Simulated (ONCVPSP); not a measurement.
# An ONCV potential for Cu, from input to tests

Task: generate the file, and judge it by its errors in other configurations, its logarithmic derivatives, its ghosts and its cutoff.

Method: ONCVPSP 4.0.1.1 (patched build), PBE, scalar-relativistic.

## Step 1: Starting point

Typed settings, in words:

```json
{"element": "copper (Cu, Z = 29)", "type": "optimised norm-conserving Vanderbilt (ONCV)", "frozen core": "[Ne]", "valence charge": "19", "reference configuration": "3s2 3p6 3d10 4s1", "partial waves": "3s+4s: rc 1.15 bohr, ncon 3, nbas 7, qcut 11 1/bohr, 2 projectors; 3p: rc 0.75 bohr, ncon 5, nbas 9, qcut 11 1/bohr, 2 projectors, debl 2.1 Ha; 3d: rc 1.55 bohr, ncon 4, nbas 8, qcut 12 1/bohr, 1 projector", "local potential": "polynomial inside 0.65 bohr (lpopt 5, dvloc0 0 Ha)", "core correction": "Teter function, fcfact 5.25, rcfact 1.8"}
```

An earlier all-electron run gives the scale for the radii.

All-electron outer shells of the reference configuration (PBE, scalar-relativistic, ld1.x):

| shell | level (eV) | outermost node (bohr) | outermost maximum (bohr) |
| --- | --- | --- | --- |
| 2p | -916.98 | – | 0.16 |
| 3s | -114.70 | 0.29 | 0.61 |
| 3p | -72.14 | 0.26 | 0.62 |
| 3d | -5.04 | – | 0.60 |
| 4s | -4.61 | 0.89 | 2.27 |
| 4p | -0.70 | 0.97 | 3.65 |

## Step 2: Generating the potential

Input file Cu.dat:

```
# ATOM AND REFERENCE CONFIGURATION
# atsym  z   nc   nv     iexc    psfile
  Cu 29.00    3    4        4      upf
#
#   n    l    f
    1    0    2.00
    2    0    2.00
    2    1    6.00
    3    0    2.00
    3    1    6.00
    3    2   10.00
    4    0    1.00
#
# PSEUDOPOTENTIAL AND OPTIMIZATION
# lmax
    2
#
#   l,   rc,      ep,       ncon, nbas, qcut
    0    1.15    0.00    3    7   11.00
    1    0.75    0.00    5    9   11.00
    2    1.55    0.00    4    8   12.00
#
# LOCAL POTENTIAL
# lloc, lpopt,  rc(5),   dvloc0
    4    5    0.65    0.00
#
# VANDERBILT-KLEINMAN-BYLANDER PROJECTORs
# l, nproj, debl
    0    2    0.70
    1    2    2.10
    2    1    2.80
#
# MODEL CORE CHARGE
# icmod, fcfact, rcfact
    3    5.25    1.80
#
# LOG DERIVATIVE ANALYSIS
# epsh1, epsh2, depsh
   -6.00    5.00    0.04
#
# OUTPUT GRID
# rlmax, drl
    6.00    0.01
#
# TEST CONFIGURATIONS
# ncnf
    4
# nvcnf
#   n    l    f
    4
    3    0    2.00
    3    1    6.00
    3    2   10.00
    4    0    0.00
#
    4
    3    0    2.00
    3    1    6.00
    3    2    9.00
    4    0    0.00
#
    4
    3    0    2.00
    3    1    6.00
    3    2    8.00
    4    0    0.00
#
    5
    3    0    2.00
    3    1    6.00
    3    2   10.00
    4    0    0.00
    4    1    1.00
#
```

The run is started by

```
oncvpsp.x < Cu.dat > Cu.out
```

Output in Cu.out (without the consistency checks and plot data):

```text
ONCVPSP  (Optimized Norm-Conservinng Vanderbilt PSeudopotential)
scalar-relativistic version 4.0.1.1, modified

#   n    l    f        energy (Ha)
    1    0    2.00    -3.2527452E+02
    2    0    2.00    -3.9045224E+01
    2    1    6.00    -3.3698282E+01
    3    0    2.00    -4.2152924E+00
    3    1    6.00    -2.6512387E+00
    3    2   10.00    -1.8516466E-01
    4    0    1.00    -1.6941097E-01

Reference configufation results
  iterations    31
  all-electron total energy (Ha)   -1.65484922D+03

Begin loop to  construct optimized pseudo wave functions
and semi-local pseudopoentials for all angular momenta

Calculating optimized projector #   1

 for l=   0

    Fraction of norm inside rc  0.932761
    Optimizing pswf for qcut=  10.99 a_B^-1,  ecut=  60.41 Ha
    Residual kinetic energy error=  1.26D-06 Ha

    Energy error per electron        Cutoff
         Ha          eV             Ha
         0.01000     0.27211       29.10
         0.00100     0.02721       40.19
         0.00010     0.00272       48.08
         0.00001     0.00027       54.18

Calculating optimized projector #   2

 for l=   0

    Fraction of norm inside rc  0.027477
    Optimizing pswf for qcut=  10.99 a_B^-1,  ecut=  60.41 Ha
    Residual kinetic energy error=  3.66D-07 Ha

    Energy error per electron        Cutoff
         Ha          eV             Ha
         0.01000     0.27211        9.32
         0.00100     0.02721       31.83
         0.00010     0.00272       43.08
         0.00001     0.00027       50.95

WARNING wellstate: negative energy specified for n= 4 l=  1
WARNING scattering state with energy  0.25000000
WARNING will be used for the first projector

   Wellstate for l =  1  n =  4
     eigenvalue =   0.2500
     asymptotic potential =   0.7500
     half-point radius =  3.6253

Calculating optimized projector #   1

 for l=   1

    Fraction of norm inside rc  0.561311
    Optimizing pswf for qcut=  11.02 a_B^-1,  ecut=  60.72 Ha
    Residual kinetic energy error=  3.17D-03 Ha

    Energy error per electron        Cutoff
         Ha          eV             Ha
         0.01000     0.27211       34.10
         0.00100     0.02721      149.20
         0.00010     0.00272      423.42
         0.00001     0.00027      483.44

Calculating optimized projector #   2

 for l=   1

    Fraction of norm inside rc  0.029806
    Optimizing pswf for qcut=  11.02 a_B^-1,  ecut=  60.72 Ha
    Residual kinetic energy error=  2.25D-04 Ha

    Energy error per electron        Cutoff
         Ha          eV             Ha
         0.01000     0.27211       24.41
         0.00100     0.02721       34.38
         0.00010     0.00272       81.55
         0.00001     0.00027      497.50

Calculating optimized projector #   1

 for l=   2

    Fraction of norm inside rc  0.829067
    Optimizing pswf for qcut=  12.01 a_B^-1,  ecut=  72.11 Ha
    Residual kinetic energy error=  8.67D-06 Ha

    Energy error per electron        Cutoff
         Ha          eV             Ha
         0.01000     0.27211       41.06
         0.00100     0.02721       48.71
         0.00010     0.00272       55.32
         0.00001     0.00027       64.86

Construct Vanderbilt / Kleinmman-Bylander projectors

B matrix Hermiticity error, ll=   0
   1   2    4.2285E-04

  Orthonormal projector coefficients  2.3761E+01  3.2348E+00

B matrix Hermiticity error, ll=   1
   1   2    3.5255E-04

  Orthonormal projector coefficients  2.7157E+01  8.7397E+00

Model core correction analysis
  based on d2Exc/dn_idn_j

d2excae - all-electron derivatives

   -4.338144D-02   -4.014180D-02   -2.757816D-02   -1.541291D-03
   -4.014198D-02   -3.848482D-02   -2.725529D-02   -1.864240D-03
   -2.757852D-02   -2.725551D-02   -2.460790D-02   -7.274296D-03
   -1.541147D-03   -1.863896D-03   -7.272240D-03   -3.482237D-02

d2excps - pseudofunction derivatives with no core correction

   -5.311895D-02   -4.265503D-02   -2.677003D-02   -2.216954D-03
   -4.265694D-02   -4.052007D-02   -2.796437D-02   -2.072022D-03
   -2.677034D-02   -2.796454D-02   -2.547454D-02   -7.095792D-03
   -2.217085D-03   -2.071695D-03   -7.093734D-03   -3.483406D-02

rms 2nd derivative error    2.689436E-03

rmatch, rhocmatch    0.3671   58.8631

Teter function model core charge with specified parameters

d2excps - pseudofunction derivatives with core correction

   -3.417586D-02   -3.287036D-02   -2.388425D-02   -1.302170D-03
   -3.287033D-02   -3.295214D-02   -2.532093D-02   -1.626630D-03
   -2.388426D-02   -2.532097D-02   -2.451930D-02   -6.964428D-03
   -1.302009D-03   -1.626278D-03   -6.962369D-03   -3.478954D-02

rms 2nd derivative error    4.002415E-03

Pseudoatom total energy -191.409822

Diagnostic tests using Vanderbilt-Kleinman-Bylander pseudopotentials
  1 or more projectors used as specified by nproj input data

   l    rcore       rmatch      e in        delta e   norm test  slope test

   0   1.1508592   1.1858018  -4.2152924   0.0000135   1.0002359   1.0002249
   0   1.1508592   1.1858018  -0.1694110   0.0000068   1.0000648   1.0000490

   1   0.7526024   0.7754530  -2.6512387  -0.0000817   1.0002234   1.0003176
   1   0.7526024   0.7754530   0.2500000   0.0000477   1.0005199   1.0005199

   2   1.5521055   1.5992308  -0.1851647  -0.0000015   0.9999992   1.0000069

 Testing for bound ghosts
   n   l    E NL Schr. Eq   E Basis Diag.   E Cutoff

   1   0       -4.215279       -4.215278    143.34
   2   0       -0.169404        0.076647    143.34

   2   1       -2.651320       -2.642232    696.30

   3   2       -0.185166       -0.182925    107.28

 Testing for highly-localized positive-energy ghosts
       l    <radius>/rc     E Basis Diag.   E Cutoff

Test configuration 0

   n   l     f        eae           eps        diff
   1   0  2.0000 -325.27451999
   2   0  2.0000  -39.04522397
   2   1  6.0000  -33.69828223
   3   0  2.0000   -4.21529237   -4.21527884    1.35D-05
   3   1  6.0000   -2.65123870   -2.65132045   -8.17D-05
   3   2 10.0000   -0.18516466   -0.18516615   -1.48D-06
   4   0  1.0000   -0.16941097   -0.16940416    6.81D-06

    Total energies and differences
      AE_ref= -1.65484922D+03  AE_tst= -1.65484922D+03  dif=  0.00D+00
      PS_ref= -1.91409822D+02  PS_tst= -1.91409822D+02  dif= -2.36D-12
      PSP excitation error=  2.36D-12

Test configuration 1

   n   l     f        eae           eps        diff
   1   0  2.0000 -325.59186900
   2   0  2.0000  -39.35290449
   2   1  6.0000  -34.00678728
   3   0  2.0000   -4.53200588   -4.53156177    4.44D-04
   3   1  6.0000   -2.96913099   -2.96836034    7.71D-04
   3   2 10.0000   -0.50194273   -0.50215408   -2.11D-04

    Total energies and differences
      AE_ref= -1.65484922D+03  AE_tst= -1.65454971D+03  dif=  3.00D-01
      PS_ref= -1.91409822D+02  PS_tst= -1.91110531D+02  dif=  2.99D-01
      PSP excitation error=  2.22D-04

Test configuration 2

   n   l     f        eae           eps        diff
   1   0  2.0000 -326.21755518
   2   0  2.0000  -39.99094519
   2   1  6.0000  -34.64342349
   3   0  2.0000   -5.15541721   -5.15875670   -3.34D-03
   3   1  6.0000   -3.58743895   -3.59056091   -3.12D-03
   3   2  9.0000   -1.08881248   -1.08981414   -1.00D-03

    Total energies and differences
      AE_ref= -1.65484922D+03  AE_tst= -1.65376575D+03  dif=  1.08D+00
      PS_ref= -1.91409822D+02  PS_tst= -1.90325757D+02  dif=  1.08D+00
      PSP excitation error= -5.97D-04

Test configuration 3

psatom: WARNING lschvkbb convergence error n,l,iter=   3   2   3
ea(ii),et,emin,emax -1.851661E-01 -2.036828E-01 -2.036828E-01 -2.036828E-01
run_config: WARNING for fully non-local PS atom, stg. 1
 WARNING no output for configuration 4

Test configuration 4

   n   l     f        eae           eps        diff
   1   0  2.0000 -325.35257577
   2   0  2.0000  -39.11764987
   2   1  6.0000  -33.77112875
   3   0  2.0000   -4.29346797   -4.29336970    9.83D-05
   3   1  6.0000   -2.73003682   -2.72971484    3.22D-04
   3   2 10.0000   -0.26287165   -0.26306354   -1.92D-04
   4   1  1.0000   -0.06302347   -0.06297312    5.03D-05

    Total energies and differences
      AE_ref= -1.65484922D+03  AE_tst= -1.65469714D+03  dif=  1.52D-01
      PS_ref= -1.91409822D+02  PS_tst= -1.91257835D+02  dif=  1.52D-01
      PSP excitation error=  9.53D-05
```

Wall time 5.3 s (1 thread of Neoverse-N1, shared host).

The projector energies used in the p channel were -2.651, 0.250 Ha; the program set a typed value aside.

All-electron and pseudo partial waves u(r) = r·R(r), from the program's wave files:

```
r (bohr)    3p AE   3p PS    3s AE   3s PS
   0.078  -0.5287  0.0527  -0.1375  0.2103
   0.155  -0.6029  0.1922  -0.7040  0.4167
   0.232  -0.1914  0.3988  -0.4254  0.6184
   0.310   0.3360  0.6432   0.1751  0.8099
   0.388   0.7720  0.8738   0.7243  0.9770
   0.465   1.0560  1.0649   1.0901  1.1053
   0.542   1.2030  1.1973   1.2765  1.1864
   0.620   1.2446  1.2435   1.3234  1.2149
   0.698   1.2131  1.2128   1.2755  1.1906
   0.775   1.1386  1.1383   1.1750  1.1228
   0.852   1.0413  1.0411   1.0494  1.0237
   0.930   0.9335  0.9333   0.9149  0.9054
   1.008   0.8254  0.8252   0.7845  0.7822
   1.085   0.7236  0.7234   0.6658  0.6655
   1.162   0.6295  0.6293   0.5598  0.5597
   1.240   0.5433  0.5432   0.4661  0.4660
   1.318   0.4667  0.4666   0.3858  0.3857
   1.395   0.4001  0.4000   0.3185  0.3185
   1.472   0.3420  0.3419   0.2621  0.2620
   1.550   0.2910  0.2909   0.2143  0.2142
   1.628   0.2471  0.2470   0.1748  0.1747
   1.705   0.2099  0.2098   0.1426  0.1426
   1.782   0.1780  0.1780   0.1161  0.1161
   1.860   0.1505  0.1505   0.0942  0.0941
   1.938   0.1271  0.1271   0.0762  0.0762
   2.015   0.1075  0.1074   0.0618  0.0618
```

Densities times 4π (e/bohr³); a dash where the program caps the true core:

```
r (bohr)  pseudo valence  true core  model core
   0.078            17.7          –       295.7
   0.232           36.02          –       208.3
   0.388           59.77      41.04       99.83
   0.542           65.83      2.572        31.1
   0.698            48.4     0.1475       5.255
   0.852           27.02   0.008696      0.3171
   1.008           12.96  0.0005042   0.0007159
   1.162           6.235  3.104e-05     0.00446
   1.318           3.233  1.933e-06   6.301e-06
   1.472           1.856      1e-07   0.0002757
   1.628           1.133          0   4.819e-06
   1.782          0.7366          0   3.089e-05
   1.938          0.4988          0    2.37e-06
```

## Step 3: Transferability, from the output's test configurations

1 test gave no usable energy difference (3s2 3p6 3d8 4s0).

Energies count from the reference configuration 3s2 3p6 3d10 4s1; the error is all-electron less pseudo.

| valence configuration | charge | ΔE all-electron (eV) | error AE − PS (meV) |
| --- | --- | --- | --- |
| 3s2 3p6 3d10 4s0 | +1 | 8.150 | +6.0 |
| 3s2 3p6 3d9 4s0 | +2 | 29.483 | -16 |
| 3s2 3p6 3d10 4s0 4p1 | 0 | 4.138 | +2.6 |

## Step 4: Does it scatter like the atom?

Taken from the files of the generation run. The phase is arctan(r·R′/R) of the radial function R, unwrapped, with energies in Ha. A pole is an energy at which the radial function vanishes at the test radius. The pseudo phase is shifted by a multiple of π to meet the all-electron one at the reference energy. Levels narrower than the energy grid can be missing from the poles. The last column is the largest difference on the grid between −0.5 and +0.5 Ha.

```tsv
channel	radius (bohr)	reference (Ha)	poles AE	poles PS	window around the reference with phases within 0.05 rad (Ha)	largest difference near zero (rad)
s	1.16	-0.17	-3.31	-3.31	the whole range	0.000
p	0.76	-2.65	none	none	the whole range	0.000
d	1.57	-0.19	0.23	0.23	below 1.2	0.012
```

Phases (rad) along the scan:

```
E (Ha)    d AE    d PS    p AE    p PS
 -5.96   1.351   1.351  -0.083  -0.083
 -5.40   1.338   1.339  -0.297  -0.297
 -4.84   1.323   1.323  -0.499  -0.499
 -4.28   1.304   1.304  -0.679  -0.679
 -3.72   1.280   1.280  -0.830  -0.830
 -3.16   1.248   1.249  -0.953  -0.953
 -2.60   1.204   1.206  -1.054  -1.054
 -2.04   1.135   1.138  -1.136  -1.136
 -1.48   1.007   1.013  -1.204  -1.204
 -0.92   0.652   0.665  -1.261  -1.261
 -0.36  -0.771  -0.768  -1.309  -1.309
  0.20  -1.555  -1.550  -1.351  -1.351
  0.76  -1.819  -1.797  -1.387  -1.387
  1.32  -2.059  -1.996  -1.418  -1.418
  1.88  -2.469  -2.277  -1.446  -1.446
  2.44  -3.271  -2.808  -1.472  -1.472
  3.00  -3.972  -3.562  -1.495  -1.495
  3.56  -4.288  -4.052  -1.516  -1.516
  4.12  -4.444  -4.291  -1.536  -1.536
  4.68  -4.536  -4.422  -1.555  -1.555
```

## Step 5: Convergence and ghost test

From the same output: the cutoffs (Ha) at which the residual kinetic energy of the hardest occupied pseudo-wave falls to 1 and 0.1 mHa per electron are 149 Ha and 423 Ha.

The program's own ghost test: no bound ghost flagged; no localised positive-energy state flagged.

Cutoff (Ha) at which the first wave of each channel reaches a given error (Ha per electron):

```
  error     s      p     d
1.0e-02  29.1   34.1  41.1
3.2e-03  35.2   60.8  45.1
1.0e-03  40.2  149.2  48.7
3.2e-04  44.4  369.4  51.9
1.0e-04  48.1  423.4  55.3
3.2e-05  51.1  457.4  58.5
1.0e-05  54.2  483.4  64.9
```

## Step 6: Summary of results

```
                                                quantity                                           value
  cutoffs for 1 and 0.1 mHa per electron, occupied waves                               149 Ha and 423 Ha
                                            bound ghosts                                      none found
                                          GHOST(+) flags                              none at low energy
                            largest test error (AE − PS)  -16 meV, for 3s2 3p6 3d9 4s0 (1 test unsolved)
largest phase difference near zero energy, channels read                                       0.012 rad
 rms error of d²Exc/dn², without and with the model core                               2.69 and 4.00 mHa
                 projector energies reset by the program                             p: -2.651, 0.250 Ha
```

**Reading.** By total energies transferability is good where solved: the largest error is 16 meV on 29.5 eV, for 3s2 3p6 3d9 4s0. Of the tests 1 gave no usable energy difference, which is a warning in itself. The potential is very hard: the looser tolerance needs 149 Ha. The tighter tolerance needs 423 Ha, and converged work needs a cutoff nearer that. At the looser tolerance the 3p wave is the slowest; 3d needs 49 Ha. The program's ghost test flags no bound state. Near zero energy the phases of the channels with partial waves agree within 0.012 rad.
